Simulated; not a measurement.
**wB97X/6-31G(d) (spherical functions) run of C7H8 (2,5-norbornadiene)**

Aim: the energy change on altering one bond length of C7H8 (2,5-norbornadiene) at wB97X/6-31G* (spherical functions), from 2 runs. 

Program for the calculation: unnamed code.

29 further runs of the same task are left out: 29 set aside as unsound or not needed. Runs told in other sessions of the task aren't counted.

## 1. The structure to begin with

C7H8: 15 atoms, total charge 0, spin state singlet. As SMILES, `C1=CC2C=CC1C2`. Geometry: relaxed at PBE0-D4/def2-TZVP.

Bond lengths: C1–C2 1.328 Å, C2–C3 1.531 Å, C3–C4 1.531 Å, C4–C5 1.328 Å, C1–C6 1.531 Å, C5–C6 1.531 Å, C3–C7 1.547 Å, C6–C7 1.547 Å, C1–H8 1.081 Å, C2–H9 1.081 Å, C3–H10 1.088 Å, C4–H11 1.081 Å, C5–H12 1.081 Å, C6–H13 1.088 Å, C7–H14 1.092 Å, C7–H15 1.092 Å. Some angles: C1–C2–C3 107.1°, C2–C1–C6 107.1°, C2–C3–C4 107.2°, C2–C3–C7 98.3°, C4–C3–C7 98.4°, C3–C4–C5 107.1°, C4–C5–C6 107.1°, C1–C6–C5 107.2°, C1–C6–C7 98.4°, C5–C6–C7 98.3°.

## 2. A single-point energy at wB97X/6-31G(d) (spherical functions)

molecule.yaml reads:

```yaml
basis:
  gaussian: {orbitals: 6-31G_st_-spherical.json}
crystal:
  periodic: [false, false, false]
  atoms:
    - {symbol: C, position_ang: [-0.334530, -0.445450, 1.407800]}
    - {symbol: C, position_ang: [0.834020, -0.856420, 0.929080]}
    - {symbol: C, position_ang: [1.048690, -0.143500, -0.409080]}
    - {symbol: C, position_ang: [-0.033550, -0.646480, -1.368640]}
    - {symbol: C, position_ang: [-1.202040, -0.235310, -0.889930]}
    - {symbol: C, position_ang: [-0.912830, 0.546530, 0.394620]}
    - {symbol: C, position_ang: [0.410240, 1.216970, -0.043640]}
    - {symbol: H, position_ang: [-0.840080, -0.774080, 2.305460]}
    - {symbol: H, position_ang: [1.501840, -1.597730, 1.346030]}
    - {symbol: H, position_ang: [2.067030, -0.140440, -0.793280]}
    - {symbol: H, position_ang: [0.150750, -1.270810, -2.232130]}
    - {symbol: H, position_ang: [-2.191030, -0.446770, -1.272750]}
    - {symbol: H, position_ang: [-1.713400, 1.189480, 0.755660]}
    - {symbol: H, position_ang: [0.290590, 1.878730, -0.903840]}
    - {symbol: H, position_ang: [0.924310, 1.725280, 0.774620]}
hamiltonian: {xc: {name: wB97X}}
accuracy: high
output: {orbitals: {seedname: orbitals}}
```

The basis set 6-31G* is read from a file made from the Basis Set Exchange's data (not shown).

Command:

```sh
$ dft run molecule.yaml --threads 1 --pin off --max-ram 3480MiB --events-out events.jsonl --progress --plain --runs-dir runs
```

What it wrote:

```text
Warning: RAYON_NUM_THREADS=1 ignored (pool sized by the plan → 1); use --threads N
Functional definition: wB97X
  name "wB97X"
  parameter omega = 0.3/bohr
  parameter cx = 0.157706
  parameter cx1 = 0.726479
  parameter cx2 = 1.04760
  parameter cx3 = -5.70635
  parameter cx4 = 13.2794
  parameter css1 = -4.33879
  parameter css2 = 18.2308
  parameter css3 = -31.7430
  parameter css4 = 17.2901
  parameter cos1 = 2.37031
  parameter cos2 = -11.3995
  parameter cos3 = 6.58405
  parameter cos4 = -3.78132
  exchange = spin_sum(e_x_unif_sr(omega)*poly(b97_u_x, 1 - cx, cx1, cx2, cx3, cx4)) + cx*exact_x_sr(omega)
      + exact_x_lr(omega)
  correlation = spin_sum(e_c_pw_same_spin*poly(b97_u_same, 1, css1, css2, css3, css4))
      + integral(e_c_pw_opposite_spin*poly(b97_u_opposite, 1, cos1, cos2, cos3, cos4))
2967 factors; integrals over basis functions are off by at most 3.2e-9 eV
427 factors; integrals over basis functions are off by at most 1.6e-9 eV
mean field evaluation 1: about -7382.1974 eV, gradient 3.4e1 eV
mean field evaluation 2: about -7383.8360 eV, gradient 2.4e1 eV
mean field evaluation 4: about -7385.1051 eV, gradient 9.3e-1 eV
mean field evaluation 8: about -7385.3713 eV, gradient 5.8e-2 eV
mean field evaluation 16: about -7385.3714 eV, gradient 4.3e-5 eV
mean field -7385.37136420 eV, -271.4073916498 hartree, gradient 2.0e-8 eV, S^2 0.000000; 0 other end points of the search recorded, 0 dependent functions left out
reference -7385.37136170 eV, -271.4073915580 hartree; 25, 25 occupied and 89, 89 virtual orbitals, 2967 factors
Total energy: -7385.37136170 eV, -271.4073915580 hartree
```

Wall time 65 s (1 thread of Arm Neoverse V1, shared host); peak memory 0.83 GiB.

## 3. The distorted shape, same level

in.yaml reads:

```yaml
crystal:
  periodic: [false, false, false]
  atoms:
    - {symbol: C, position_ang: [0.065739, -0.766912, 1.227287]}
    - {symbol: C, position_ang: [1.234289, -1.177882, 0.748567]}
    - {symbol: C, position_ang: [1.448959, -0.464962, -0.589593]}
    - {symbol: C, position_ang: [0.366719, -0.967942, -1.549153]}
    - {symbol: C, position_ang: [-0.801771, -0.556772, -1.070443]}
    - {symbol: C, position_ang: [-0.512561, 0.225068, 0.214107]}
    - {symbol: C, position_ang: [0.810509, 0.895508, -0.224153]}
    - {symbol: H, position_ang: [-0.439811, -1.095542, 2.124947]}
    - {symbol: H, position_ang: [1.902109, -1.919192, 1.165517]}
    - {symbol: H, position_ang: [2.467299, -0.461902, -0.973793]}
    - {symbol: H, position_ang: [0.551019, -1.592272, -2.412643]}
    - {symbol: H, position_ang: [-1.790761, -0.768232, -1.453263]}
    - {symbol: H, position_ang: [-1.713400, 1.189480, 0.755660]}
    - {symbol: H, position_ang: [0.690859, 1.557268, -1.084353]}
    - {symbol: H, position_ang: [1.324579, 1.403818, 0.594107]}
basis:
  gaussian: {orbitals: 6-31G_st_-spherical.json}
hamiltonian: {xc: {name: wB97X}}
accuracy: high
output: {orbitals: {seedname: orbitals}}
```

The basis set 6-31G* is read from a file made from the Basis Set Exchange's data (not shown).

Command:

```sh
$ dft run in.yaml --threads 1 --pin off --max-ram 3480MiB --events-out events.jsonl --progress --plain --runs-dir runs
```

What it wrote:

```text
Warning: RAYON_NUM_THREADS=1 ignored (pool sized by the plan → 1); use --threads N
[... 17 set-up lines as earlier in the session ...]
      + exact_x_lr(omega)
[... 1 set-up line as earlier in the session ...]
      + integral(e_c_pw_opposite_spin*poly(b97_u_opposite, 1, cos1, cos2, cos3, cos4))
2976 factors; integrals over basis functions are off by at most 3.2e-9 eV
436 factors; integrals over basis functions are off by at most 1.6e-9 eV
mean field evaluation 1: about -7379.8956 eV, gradient 3.4e1 eV
mean field evaluation 2: about -7381.4668 eV, gradient 2.6e1 eV
mean field evaluation 4: about -7383.0093 eV, gradient 1.5e0 eV
mean field evaluation 8: about -7383.2675 eV, gradient 9.4e-2 eV
mean field evaluation 16: about -7383.2675 eV, gradient 1.5e-5 eV
mean field -7383.26751518 eV, -271.3300766245 hartree, gradient 4.2e-8 eV, S^2 0.000000; 0 other end points of the search recorded, 0 dependent functions left out
reference -7383.26751262 eV, -271.3300765304 hartree; 25, 25 occupied and 89, 89 virtual orbitals, 2976 factors
Total energy: -7383.26751262 eV, -271.3300765304 hartree
```

It took 64 s on 1 thread of Arm Neoverse V1, shared host; peak memory 0.83 GiB.

## 4. What came out

Level: wB97X/6-31G* (spherical functions).

```
                                                          quantity          value
                                         first shape: total energy  -271.40739 Eh
                                          first shape: HOMO energy       -8.54 eV
                                          first shape: LUMO energy        2.46 eV
                                        first shape: HOMO–LUMO gap       11.01 eV
                                     distorted shape: total energy  -271.33008 Eh
                                      distorted shape: HOMO energy       -8.71 eV
                                      distorted shape: LUMO energy        2.23 eV
                                    distorted shape: HOMO–LUMO gap       10.95 eV
energy change with the C6–H13 bond stretched from 1.088 to 1.633 Å       2.104 eV
```

What this shows: With the C6–H13 bond stretched from 1.088 to 1.633 Å the energy rises by 2.10 eV (49 kcal/mol). The first shape isn't relaxed at this level, so the change isn't measured from a minimum.
